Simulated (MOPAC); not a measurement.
**SnSiH3ClO (SMILES [SiH3][O][Sn][Cl]) at PM6-DH+**

What is the vertical ionisation energy of SnSiH3ClO at PM6-DH+? 

The results are computed with MOPAC 23.2.5.

6 further runs of the same task are left out: 6 set aside as unsound or not needed.

### 1 The structure to begin with

The species is SnSiH3ClO (7 atoms), meant as a singlet with charge 0. As SMILES, `[SiH3][O][Sn][Cl]`. Geometry: optimised at PM6-DH+. This is one conformer, not always the lowest.

Bond lengths: Si1–O2 1.625 Å, O2–Sn3 1.891 Å, Sn3–Cl4 2.351 Å, Si1–H5 1.463 Å, Si1–H6 1.463 Å, Si1–H7 1.463 Å. Angles: Si1–O2–Sn3 178.0°, O2–Sn3–Cl4 92.2°, O2–Si1–H5 108.9°, O2–Si1–H6 107.6°, O2–Si1–H7 108.9°, H5–Si1–H6 110.2°, H5–Si1–H7 111.0°, H6–Si1–H7 110.2°.

### 2 The harmonic vibrations at PM6-DH+

The input, run.mop:

```
FORCE THERMO PM6-DH+ AUX(PRECISION=9) THREADS=1
ClH3OSiSn
[SiH3][O][Sn][Cl]
Si     0.031765 1     1.154544 1     0.270079 1
O      0.005815 1    -0.447829 1     0.539080 1
Sn    -0.027659 1    -2.322510 1     0.786649 1
Cl    -0.040676 1    -2.720123 1    -1.530875 1
H     -1.164309 1     1.527324 1    -0.484739 1
H      0.035890 1     1.822443 1     1.571957 1
H      1.245640 1     1.490719 1    -0.473421 1
```

Run with:

```console
$ mopac run.mop
```

run.out:

```text
MOPAC v23.2.5
PM6-DH+ CALCULATION RESULTS

 *  PM6-DH+    - CORRECT DISPERSION AND HYDROGEN BOND TERMS USING PM6-DH+
 *  FORCE      - FORCE CALCULATION SPECIFIED
 *  THREADS=1  - MULTI-THREADING NOT USED
 *  AUX        - OUTPUT AUXILIARY INFORMATION
 *  THERMO     - THERMODYNAMIC QUANTITIES TO BE CALCULATED
FORCE THERMO PM6-DH+ AUX(PRECISION=9) THREADS=1
 ClH3OSiSn
 [SiH3][O][Sn][Cl]
   ATOM   CHEMICAL          X               Y               Z
  NUMBER   SYMBOL      (ANGSTROMS)     (ANGSTROMS)     (ANGSTROMS)

     1      Si          0.03176500  *   1.15454400  *   0.27007900  *
     2       O          0.00581500  *  -0.44782900  *   0.53908000  *
     3      Sn         -0.02765900  *  -2.32251000  *   0.78664900  *
     4      Cl         -0.04067600  *  -2.72012300  *  -1.53087500  *
     5       H         -1.16430900  *   1.52732400  *  -0.48473900  *
     6       H          0.03589000  *   1.82244300  *   1.57195700  *
     7       H          1.24564000  *   1.49071900  *  -0.47342100  *

          CARTESIAN COORDINATES

    NO.       ATOM           X           Y           Z

     1        Si          0.0318      1.1545      0.2701
     2         O          0.0058     -0.4478      0.5391
     3        Sn         -0.0277     -2.3225      0.7866
     4        Cl         -0.0407     -2.7201     -1.5309
     5         H         -1.1643      1.5273     -0.4847
     6         H          0.0359      1.8224      1.5720
     7         H          1.2456      1.4907     -0.4734

 "Third-Generation Hydrogen-Bonding Corrections for Semiempirical QM Methods and Force Fields"

           Empirical Formula: H3 O Si Sn Cl  =     7 atoms

      MOLECULAR POINT GROUP   :   Cs

      RHF CALCULATION, NO. OF DOUBLY OCCUPIED LEVELS = 12

          *********************************************
          *                                           *
          *                 WARNING                   *
          *                                           *
          *********************************************

          Dispersion parameters missing for Silicon
          Dispersion parameters missing for Tin

          *********************************************
          *                                           *
          *              END OF WARNING               *
          *                                           *
          *********************************************

          HEAT OF FORMATION =     -92.699509 KCALS/MOLE

          CARTESIAN COORDINATE DERIVATIVES

   NUMBER  ATOM         X            Y            Z

     1      Si     -0.017109     0.006486     0.006506
     2       O      0.009936    -0.011487     0.012045
     3      Sn     -0.003497     0.002731    -0.014012
     4      Cl      0.002399     0.002064     0.000264
     5       H      0.011620    -0.001330    -0.001321
     6       H      0.006806     0.008783     0.002203
     7       H     -0.010158    -0.007251    -0.005687

 DIPOLE           X         Y         Z       TOTAL
 POINT-CHG.     2.868    -4.905    -0.224     5.687
 HYBRID        -1.419     2.027     0.094     2.476
 SUM            1.449    -2.878    -0.130     3.225

          GRADIENT NORM =   0.03787

          MOLECULAR WEIGHT =  201.25

          ROTATIONAL CONSTANTS IN CM(-1)

          A =    0.11316393   B =    0.04462711   C =    0.03236528

           PRINCIPAL MOMENTS OF INERTIA IN UNITS OF 10**(-40)*GRAM-CM**2

          A =      247.3646   B =      627.2588   C =      864.9006

          ORIENTATION OF MOLECULE IN FORCE CALCULATION

    NO.       ATOM         X         Y         Z

     1         Si      -2.8160   -0.4644   -0.0183
     2          O      -1.1910   -0.4644   -0.0183
     3         Sn       0.6991   -0.3981   -0.0183
     4         Cl       0.7077    1.9510    0.0856
     5          H      -3.2895    0.2772   -1.1867
     6          H      -3.2592   -1.8571   -0.0905
     7          H      -3.2900    0.1524    1.2203

    FIRST DERIVATIVES WILL BE USED IN THE CALCULATION OF SECOND DERIVATIVES

          ESTIMATED TIME TO COMPLETE CALCULATION =        0.33 SECONDS

    FOR POINT-GROUP Cs   THERE ARE   2 UNIQUE SYMMETRY FUNCTIONS.

 STEP:   1 TIME =     0.01 SECS, INTEGRAL =      0.01 TIME LEFT: 172799.98
 STEP:   2 TIME =     0.01 SECS, INTEGRAL =      0.02 TIME LEFT: 172799.98
 STEP:   3 TIME =     0.01 SECS, INTEGRAL =      0.02 TIME LEFT: 172799.97
 STEP:   4 TIME =     0.00 SECS, INTEGRAL =      0.02 TIME LEFT: 172799.97
 STEP:   5 TIME =     0.01 SECS, INTEGRAL =      0.03 TIME LEFT: 172799.96
 STEP:   6 TIME =     0.01 SECS, INTEGRAL =      0.04 TIME LEFT: 172799.95
 STEP:   7 TIME =     0.01 SECS, INTEGRAL =      0.05 TIME LEFT: 172799.95
 STEP:   8 TIME =     0.00 SECS, INTEGRAL =      0.05 TIME LEFT: 172799.95
 STEP:   9 TIME =     0.01 SECS, INTEGRAL =      0.05 TIME LEFT: 172799.94
 STEP:  10 TIME =     0.01 SECS, INTEGRAL =      0.06 TIME LEFT: 172799.93
 STEP:  11 TIME =     0.00 SECS, INTEGRAL =      0.06 TIME LEFT: 172799.93
 STEP:  12 TIME =     0.00 SECS, INTEGRAL =      0.06 TIME LEFT: 172799.93
 STEP:  13 TIME =     0.01 SECS, INTEGRAL =      0.07 TIME LEFT: 172799.92
 STEP:  14 TIME =     0.01 SECS, INTEGRAL =      0.08 TIME LEFT: 172799.91
 STEP:  15 TIME =     0.00 SECS, INTEGRAL =      0.08 TIME LEFT: 172799.91
 STEP:  16 TIME =     0.01 SECS, INTEGRAL =      0.09 TIME LEFT: 172799.91
 STEP:  17 TIME =     0.01 SECS, INTEGRAL =      0.09 TIME LEFT: 172799.90
 STEP:  18 TIME =     0.01 SECS, INTEGRAL =      0.10 TIME LEFT: 172799.89
 STEP:  19                       INTEGRAL =      0.10 TIME LEFT: 172799.89
 STEP:  20                       INTEGRAL =      0.10 TIME LEFT: 172799.89
 STEP:  21                       INTEGRAL =      0.10 TIME LEFT: 172799.89

(To convert to Hartree/Bohr^2, multiply by (10^(-21) x N x a0^2)/(4.184 x 627.51) =  0.0642)

           FORCE MATRIX IN MILLIDYNES/ANGSTROM

                 Si  1       O  2      Sn  3      Cl  4       H  5       H  6
 ------------------------------------------------------------------------------
    Si    1   9.090380
     O    2   3.205014   3.759010
    Sn    3   1.053166   0.646077   2.636654
    Cl    4   0.148101   0.340772   1.918987   1.903964
     H    5   2.659808   0.201880   0.032816   0.011616   2.659746
     H    6   2.658439   0.204846   0.037814   0.017747   0.190033   2.662241
     H    7   2.660057   0.201784   0.032265   0.011620   0.184464   0.190694

                  H  7
 ------------------
     H    7   2.659746

          HEAT OF FORMATION =     -92.699509 KCALS/MOLE

          ZERO POINT ENERGY      17.479 KCAL/MOL

           NORMAL COORDINATE ANALYSIS (Total motion = 1 Angstrom)

   Root No.       1         2         3         4         5         6         7         8

                 1 A"      1 A'      2 A"      2 A'      3 A'      4 A'      5 A'      3 A"

                  46.6      62.0     138.2     185.4     267.5     347.0     617.6     620.6

           1    0.0000   -0.0345   -0.0000    0.0087    0.1601   -0.0947   -0.0034   -0.0000
[... 19 lines of this table left out ...]
          21   -0.1365   -0.0073   -0.1746   -0.0032    0.0080    0.0017   -0.0249    0.1116

   Root No.       9        10        11        12        13        14        15

                 6 A'      7 A'      4 A"      8 A'      9 A'     10 A'      5 A"

                 741.0     902.9     911.5     963.8    2134.7    2143.4    2144.8

           1   -0.0982   -0.0005   -0.0000   -0.0466   -0.0133    0.0008   -0.0000
[... 19 lines of this table left out ...]
          21   -0.0206   -0.2171    0.0668    0.1093   -0.2692    0.2127    0.4070

           MASS-WEIGHTED COORDINATE ANALYSIS (NORMAL COORDINATES)

   Root No.       1         2         3         4         5         6         7         8

                 1 A"      1 A'      2 A"      2 A'      3 A'      4 A'      5 A'      3 A"

                  46.6      62.0     138.2     185.4     267.5     347.0     617.6     620.6

           1    0.0000   -0.1423   -0.0002    0.0389    0.6200   -0.1800   -0.0298   -0.0003
[... 19 lines of this table left out ...]
          21   -0.2401   -0.0057   -0.1586   -0.0028    0.0059    0.0006   -0.0409    0.1679

   Root No.       9        10        11        12        13        14        15

                 6 A'      7 A'      4 A"      8 A'      9 A'     10 A'      5 A"

                 741.0     902.9     911.5     963.8    2134.7    2143.4    2144.8

           1   -0.4738   -0.0045   -0.0002   -0.4119   -0.1230    0.0069   -0.0002
[... 19 lines of this table left out ...]
          21   -0.0188   -0.3465    0.1110    0.1832   -0.4700    0.3514    0.5808

          DESCRIPTION OF VIBRATIONS

 VIBRATION          1    1A"         ATOM PAIR     ENERGY CONTRIBUTION    RADIAL
 FREQUENCY            46.59         Si1 -- H 6         +34.6% (874.8%)      0.0%
 TRANSITION DIPOLE   0.0134         Si1 -- H 7         +32.5% (847.9%)      0.2%
 TRAVEL (Ang.)       0.0000         Si1 -- H 5         +32.5% (847.8%)      0.1%
 REDUCED MASS        0.3397         Si1 -- O 2          +0.2% ( 70.2%)      0.0%
 EFFECTIVE MASS      5.9412
 FORCE CONSTANT      0.0004

 VIBRATION          2    1A'         ATOM PAIR     ENERGY CONTRIBUTION    RADIAL
 FREQUENCY            62.00         Si1 -- O 2         +24.0% (463.9%)      0.2%
 TRANSITION DIPOLE   0.2920         Si1 -- Sn3         +22.7% (450.4%)      2.7%
 TRAVEL (Ang.)       0.2959         Si1 -- H 7         +18.5% (407.6%)     16.3%
 REDUCED MASS       12.4209         Si1 -- H 5         +18.5% (407.6%)     17.4%
 EFFECTIVE MASS    422.8411         Si1 -- H 6         +12.7% (336.6%)     93.5%
 FORCE CONSTANT      0.0281

 VIBRATION          3    2A"         ATOM PAIR     ENERGY CONTRIBUTION    RADIAL
 FREQUENCY           138.20         Si1 -- O 2         +32.6% (191.4%)      0.0%
 TRANSITION DIPOLE   0.3059         Si1 -- H 5         +18.0% (142.2%)     44.8%
 TRAVEL (Ang.)       0.2293         Si1 -- H 7         +18.0% (142.2%)     45.0%
 REDUCED MASS        9.2792         O 2 -- Sn3         +17.5% (140.3%)      0.0%
 EFFECTIVE MASS     53.3780
 FORCE CONSTANT      0.1044

 VIBRATION          4    2A'         ATOM PAIR     ENERGY CONTRIBUTION    RADIAL
 FREQUENCY           185.43         Si1 -- O 2         +32.8% (125.2%)      0.1%
 TRANSITION DIPOLE   0.5071         O 2 -- Sn3         +31.6% (122.8%)      0.5%
 TRAVEL (Ang.)       0.1953         Si1 -- H 6         +18.4% ( 93.8%)      5.1%
 REDUCED MASS        9.5342         Si1 -- H 7          +7.2% ( 58.5%)      6.1%
 EFFECTIVE MASS     28.5674
 FORCE CONSTANT      0.1932

 VIBRATION          5    3A'         ATOM PAIR     ENERGY CONTRIBUTION    RADIAL
 FREQUENCY           267.50         Si1 -- Sn3         +23.0% (155.6%)     99.1%
 TRANSITION DIPOLE   3.1269         Si1 -- H 5         +16.6% (132.3%)     10.7%
 TRAVEL (Ang.)       0.1305         Si1 -- H 7         +16.6% (132.3%)     10.8%
 REDUCED MASS       14.8088         Si1 -- H 6         +16.5% (131.9%)     11.3%
 EFFECTIVE MASS     60.0588         O 2 -- Sn3         +14.0% (121.4%)     98.3%
 FORCE CONSTANT      0.6243         Si1 -- O 2         +11.8% (111.3%)     92.9%

 VIBRATION          6    4A'         ATOM PAIR     ENERGY CONTRIBUTION    RADIAL
 FREQUENCY           346.99         Sn3 -- Cl4         +61.1% ( 97.1%)     98.7%
 TRANSITION DIPOLE   4.4085         Si1 -- Sn3         +11.1% ( 41.5%)     28.2%
 TRAVEL (Ang.)       0.0881         Si1 -- H 6          +6.3% ( 31.1%)      5.7%
 REDUCED MASS       25.0127         O 2 -- Sn3          +6.0% ( 30.4%)     11.1%
 EFFECTIVE MASS     51.2423
 FORCE CONSTANT      1.7743

 VIBRATION          7    5A'         ATOM PAIR     ENERGY CONTRIBUTION    RADIAL
 FREQUENCY           617.58         Si1 -- H 6         +51.5% ( 88.7%)      6.7%
 TRANSITION DIPOLE   0.5750         Si1 -- H 7         +18.5% ( 53.2%)      4.5%
 TRAVEL (Ang.)       0.4092         Si1 -- H 5         +18.5% ( 53.1%)      4.9%
 REDUCED MASS        0.6522         Si1 -- O 2          +6.4% ( 31.2%)      1.3%
 EFFECTIVE MASS      3.8945
 FORCE CONSTANT      0.1466

 VIBRATION          8    3A"         ATOM PAIR     ENERGY CONTRIBUTION    RADIAL
 FREQUENCY           620.59         Si1 -- H 5         +41.4% ( 79.1%)      6.5%
 TRANSITION DIPOLE   0.5994         Si1 -- H 7         +41.4% ( 79.0%)      6.6%
 TRAVEL (Ang.)       0.4061         Si1 -- H 6          +6.2% ( 30.7%)      0.0%
 REDUCED MASS        0.6587         Si1 -- O 2          +6.1% ( 30.2%)      0.0%
 EFFECTIVE MASS      3.7266
 FORCE CONSTANT      0.1495

 VIBRATION          9    6A'         ATOM PAIR     ENERGY CONTRIBUTION    RADIAL
 FREQUENCY           740.99         Si1 -- O 2         +48.3% ( 98.1%)     99.9%
 TRANSITION DIPOLE   4.3546         O 2 -- Sn3         +23.1% ( 67.9%)     99.9%
 TRAVEL (Ang.)       0.1061         Si1 -- Sn3          +7.8% ( 39.5%)     99.6%
 REDUCED MASS        8.0825         Si1 -- H 6          +7.2% ( 37.8%)     25.4%
 EFFECTIVE MASS     18.4266
 FORCE CONSTANT      2.6147

 VIBRATION         10    7A'         ATOM PAIR     ENERGY CONTRIBUTION    RADIAL
 FREQUENCY           902.93         Si1 -- H 7         +46.1% ( 58.0%)      0.7%
 TRANSITION DIPOLE   0.7454         Si1 -- H 5         +46.1% ( 58.0%)      1.0%
 TRAVEL (Ang.)       0.3936         Si1 -- H 6          +3.5% ( 16.0%)     63.0%
 REDUCED MASS        0.4821         Si1 -- O 2          +2.2% ( 12.7%)      0.3%
 EFFECTIVE MASS      1.6952
 FORCE CONSTANT      0.2316

 VIBRATION         11    4A"         ATOM PAIR     ENERGY CONTRIBUTION    RADIAL
 FREQUENCY           911.47         Si1 -- H 6         +60.8% ( 66.4%)      0.0%
 TRANSITION DIPOLE   0.7843         Si1 -- H 7         +17.3% ( 35.5%)      8.5%
 TRAVEL (Ang.)       0.3885         Si1 -- H 5         +17.3% ( 35.5%)      7.8%
 REDUCED MASS        0.4902         Si1 -- O 2          +2.3% ( 13.0%)      0.0%
 EFFECTIVE MASS      1.7315
 FORCE CONSTANT      0.2399

 VIBRATION         12    8A'         ATOM PAIR     ENERGY CONTRIBUTION    RADIAL
 FREQUENCY           963.85         Si1 -- H 6         +27.9% ( 53.5%)      0.8%
 TRANSITION DIPOLE   2.0262         Si1 -- H 7         +26.9% ( 52.5%)      1.0%
 TRAVEL (Ang.)       0.2600         Si1 -- H 5         +26.9% ( 52.5%)      1.0%
 REDUCED MASS        1.0352         Si1 -- O 2         +10.6% ( 33.0%)    100.0%
 EFFECTIVE MASS      4.3768
 FORCE CONSTANT      0.5666

 VIBRATION         13    9A'         ATOM PAIR     ENERGY CONTRIBUTION    RADIAL
 FREQUENCY          2134.72         Si1 -- H 6         +36.0% ( 59.7%)     96.2%
 TRANSITION DIPOLE   0.0514         Si1 -- H 7         +31.9% ( 56.2%)     95.6%
 TRAVEL (Ang.)       0.3079         Si1 -- H 5         +31.9% ( 56.2%)     95.5%
 REDUCED MASS        0.3332         Si1 -- O 2          +0.2% (  3.9%)     99.7%
 EFFECTIVE MASS      1.1678
 FORCE CONSTANT      0.8946

 VIBRATION         14   10A'         ATOM PAIR     ENERGY CONTRIBUTION    RADIAL
 FREQUENCY          2143.41         Si1 -- H 6         +63.4% ( 80.3%)     99.5%
 TRANSITION DIPOLE   0.2023         Si1 -- H 7         +18.1% ( 42.9%)     88.3%
 TRAVEL (Ang.)       0.2529         Si1 -- H 5         +18.0% ( 42.9%)     89.2%
 REDUCED MASS        0.4918         Si1 -- Sn3          +0.3% (  5.2%)      0.0%
 EFFECTIVE MASS      1.4453
 FORCE CONSTANT      1.3313

 VIBRATION         15    5A"         ATOM PAIR     ENERGY CONTRIBUTION    RADIAL
 FREQUENCY          2144.80         Si1 -- H 5         +49.6% ( 71.1%)     98.1%
 TRANSITION DIPOLE   0.2035         Si1 -- H 7         +49.6% ( 71.0%)     98.4%
 TRAVEL (Ang.)       0.2466         Si1 -- Sn3          +0.3% (  5.3%)      0.0%
 REDUCED MASS        0.5171         Si1 -- O 2          +0.3% (  5.3%)      0.0%
 EFFECTIVE MASS      1.4509
 FORCE CONSTANT      1.4016

      SYMMETRY NUMBER FOR POINT-GROUP Cs  =  1

          SYSTEM IS A GROUND STATE

 [SiH3][O][Sn][Cl]
 ClH3OSiSn

          MOLECULE IS NOT LINEAR

          THERE ARE 15 GENUINE VIBRATIONS IN THIS SYSTEM
          THIS THERMODYNAMICS CALCULATION IS LIMITED TO
          MOLECULES WHICH HAVE NO INTERNAL ROTATIONS

                    CALCULATED THERMODYNAMIC PROPERTIES
                                          *
   TEMP. (K)   PARTITION FUNCTION   H.O.F.    ENTHALPY  HEAT CAPACITY ENTROPY
                                   KCAL/MOL   CAL/MOLE    CAL/K/MOL  CAL/K/MOL

 298.00  VIB.     0.1336D+03                  2678.5374    15.1916    18.7148
         ROT.     0.4133D+06                   888.2803     2.9808    28.6790
         INT.     0.5519D+08                  3566.8177    18.1725    47.3938
[... 127 lines of this table left out ...]
         TOT.                      -90.193    7554.1975    25.8723    96.4095

   *: NOTE: HEATS OF FORMATION ARE RELATIVE TO THE
            ELEMENTS IN THEIR STANDARD STATE AT 298K
              (=  Standard Enthalpy of Formation).

            Hvib:  Zero-point energy is not included.
                   frequencies of less than zero cm-1 are not included.
            Hrot = (3/2)RT
            Htra = (3/2)RT + pV = (5/2)RT

            Heat capacity is Cp, not Cv

           FORCE CONSTANT IN CARTESIAN COORDINATES (Millidynes/A)

    ATOM   CHEMICAL       X               Y               Z
   NUMBER   SYMBOL  FORCE CONSTANT  FORCE CONSTANT  FORCE CONSTANT

      1      Si        6.319805        4.574999        4.660268
      2       O        3.685004        0.590816        0.456806
      3      Sn        1.571486        2.079605        0.044911
      4      Cl        0.088244        1.898170        0.005728
      5       H        0.556024        0.882830        1.786432
      6       H        0.531010        2.396761        0.303768
      7       H        0.553780        0.725562        1.945945

 *                    *
 * JOB ENDED NORMALLY *
 *                    *

 TOTAL JOB TIME:             0.12 SECONDS

 == MOPAC DONE ==
```

Wall time 0.14 s (1 thread of AMD EPYC 9R45 (Zen 5), shared host).

(Continued in part 2 of 2.)
